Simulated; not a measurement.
# Nudged elastic band run: Sn3ClO6

input.yaml

```yaml
crystal:
  lattice:
    - [5.708419, 0.0, 0.0]
    - [1.779587, 5.42394, 0.0]
    - [0.0, 0.0, 17.027074]
  atoms:
    - { symbol: Sn, position: [0.0, 0.0, 0.05873] }
    - { symbol: Sn, position: [0.3811709, 0.3811709, 0.1265248] }
    - { symbol: O, position: [0.1601859, 0.1601859, 0.141521] }
    - { symbol: O, position: [0.0758709, 0.6864709, 0.1265248] }
    - { symbol: O, position: [0.6021559, 0.6021559, 0.1115286] }
    - { symbol: O, position: [0.6864709, 0.0758709, 0.1265248] }
    - { symbol: Sn, position: [0.74665443, 0.75631095, 0.19195598] }
    - { symbol: Sn, position: [0.14240639, 0.14251877, 0.26401906] }
    - { symbol: O, position: [0.93552889, 0.90271167, 0.26889151] }
    - { symbol: O, position: [0.84675693, 0.45501872, 0.26499917] }
    - { symbol: O, position: [0.37868159, 0.34968171, 0.24904336] }
    - { symbol: O, position: [0.44633004, 0.83825157, 0.26697658] }
    - { symbol: Sn, position: [0.53881831, 0.51295433, 0.33562637] }
    - { symbol: Sn, position: [0.92728257, 0.80940735, 0.3835038] }
    - { symbol: O, position: [0.65684385, 0.70469171, 0.41573857] }
    - { symbol: O, position: [0.77551298, 0.19113258, 0.39594503] }
    - { symbol: O, position: [0.04735973, 0.1397992, 0.38591201] }
    - { symbol: O, position: [0.23970137, 0.54401518, 0.39831034] }
    - { symbol: Cl, position: [0.99330281, -0.04821601, 0.61652146] }
    - { symbol: Cl, position: [1.14831219, -0.25818407, 0.5219958] }
basis:
  ecutwfc: 420.0
kpoints:
  mp_grid: { grid: [3, 3, 1] }
hamiltonian:
  xc: lda
  pseudopotentials: { kind: paw, paw: { folder: soft_1 } }
scf:
  occupations: { method: gaussian, width: 0.05 }
  lower_state_search: "off"
  max_iter: 62
neb:
  images: 3
  f_tol: 0.05
  max_iterations: 50
  order_check: false
  spring: 100.0
  optimiser: fire
  constraints: [{ sites: [0, 1, 2, 3, 4, 5] }]
  final_atoms:
    - { symbol: Sn, position: [0.0, 0.0, 0.05873] }
    - { symbol: Sn, position: [0.38117085, 0.38117083, 0.12652476] }
    - { symbol: O, position: [0.16018585, 0.16018584, 0.14152096] }
    - { symbol: O, position: [0.07587083, 0.6864708, 0.12652476] }
    - { symbol: O, position: [0.60215585, 0.60215582, 0.11152856] }
    - { symbol: O, position: [0.68647087, 0.07587085, 0.12652476] }
    - { symbol: Sn, position: [0.75144012, 0.75044148, 0.19078385] }
    - { symbol: Sn, position: [0.14623427, 0.14446096, 0.2675694] }
    - { symbol: O, position: [0.93044212, 0.90550283, 0.26577226] }
    - { symbol: O, position: [0.83738198, 0.44369454, 0.26151329] }
    - { symbol: O, position: [0.36208778, 0.37146676, 0.25149738] }
    - { symbol: O, position: [0.45451744, 0.84243101, 0.26697701] }
    - { symbol: Sn, position: [0.53861632, 0.52741063, 0.33440577] }
    - { symbol: Sn, position: [0.88953759, 0.88214761, 0.38147113] }
    - { symbol: O, position: [0.70997964, 0.66552024, 0.41504558] }
    - { symbol: O, position: [0.56445734, 0.18847947, 0.39149448] }
    - { symbol: O, position: [0.07702572, 0.11762899, 0.38176923] }
    - { symbol: O, position: [0.22802215, 0.61117616, 0.41306831] }
    - { symbol: Cl, position: [0.55145514, 0.19126824, 0.49056582] }
    - { symbol: Cl, position: [0.24042117, -0.26303217, 0.50221393] }
```

Run as:

```bash
$ dft run input.yaml --threads 4 --pin off --max-ram 10240MiB --backend cpu --events-out ev --progress --plain --runs-dir out
```

Output, in part (warnings, iteration lines):

```
NEB end point (image 0): max|allowed force component| = 1.645e-2 eV/Å (the criterion of neb.relax_end_points is 1.000e-2)
NEB end point (image 4): max|allowed force component| = 2.626e-2 eV/Å (the criterion of neb.relax_end_points is 1.000e-2)
NEB iter   1: max|band force component| = 5.354e0 eV/Å  barrier→ = 3.1281 eV  barrier← = 3.2773 eV  Δτ_max = 0.0838 Å  (87 SCF iters)
NEB iter   2: max|band force component| = 2.223e0 eV/Å  barrier→ = 2.5022 eV  barrier← = 2.6514 eV  Δτ_max = 0.1063 Å  (48 SCF iters)
NEB iter   3: max|band force component| = 1.911e0 eV/Å  barrier→ = 2.1683 eV  barrier← = 2.3176 eV  Δτ_max = 0.0318 Å  (46 SCF iters)
NEB iter   4: max|band force component| = 1.798e0 eV/Å  barrier→ = 2.0262 eV  barrier← = 2.1755 eV  Δτ_max = 0.0601 Å  (43 SCF iters)
NEB iter   5: max|band force component| = 3.428e0 eV/Å  barrier→ = 1.9230 eV  barrier← = 2.0722 eV  Δτ_max = 0.0550 Å  (47 SCF iters)
NEB iter   6: max|band force component| = 1.404e1 eV/Å  barrier→ = 1.8924 eV  barrier← = 2.0416 eV  Δτ_max = 0.0514 Å  (40 SCF iters)
NEB iter   7: max|band force component| = 3.290e0 eV/Å  barrier→ = 1.8571 eV  barrier← = 2.0064 eV  Δτ_max = 0.0032 Å  (39 SCF iters)
NEB iter   8: max|band force component| = 2.936e0 eV/Å  barrier→ = 1.8560 eV  barrier← = 2.0053 eV  Δτ_max = 0.0061 Å  (21 SCF iters)
[... lines left out ...]
NEB iter  50: max|band force component| = 3.116e-1 eV/Å  barrier→ = 1.2512 eV  barrier← = 1.4004 eV  CI = image 2  Δτ_max = 0.0050 Å  (21 SCF iters)
Error: NEB band did not converge after 50 iterations: max|band force component| = 3.12e-1 eV/Å (threshold 5.0e-2); raise `neb.max_iterations` in a new run, which can start from the last band evaluated (`neb.initial_path`, with `crystal.atoms` and `neb.final_atoms` set to its first and last images), …
```

It did not converge within its limit. The band didn't meet its force threshold, so its energies are provisional: the largest band force was still 0.31 eV/Å, and over the last iterations the top stayed at 1.26 eV. Neighbouring images lie up to 1.8 Å apart, so the band is torn or far too coarse. Limits of this set-up: coarse k mesh, thin slab, slab without dipole correction, no dispersion correction for a molecule that may bind weakly, PAW files made for another functional, a typed lattice constant that wasn't relaxed here.

Final band (atoms are numbered from 1 in the order of the input):

```
image  path coordinate (Å)  energy (eV)  O16–O17 (Å)  Cl19–Cl20 (Å)  O16–Cl19 (Å)
    0                 0.00         0.00         1.50           2.04          4.06
    1                 1.83         0.32         1.51           2.00          3.53
    2                 3.66         1.25         2.74           2.44          2.95
    3                 5.49         0.08         2.82           2.97          1.69
    4                 7.32        -0.15         2.83           3.07          1.69
```

The run took 32 min on 4 threads of Arm Neoverse V1 (shared host), peak memory 2.3 GiB.
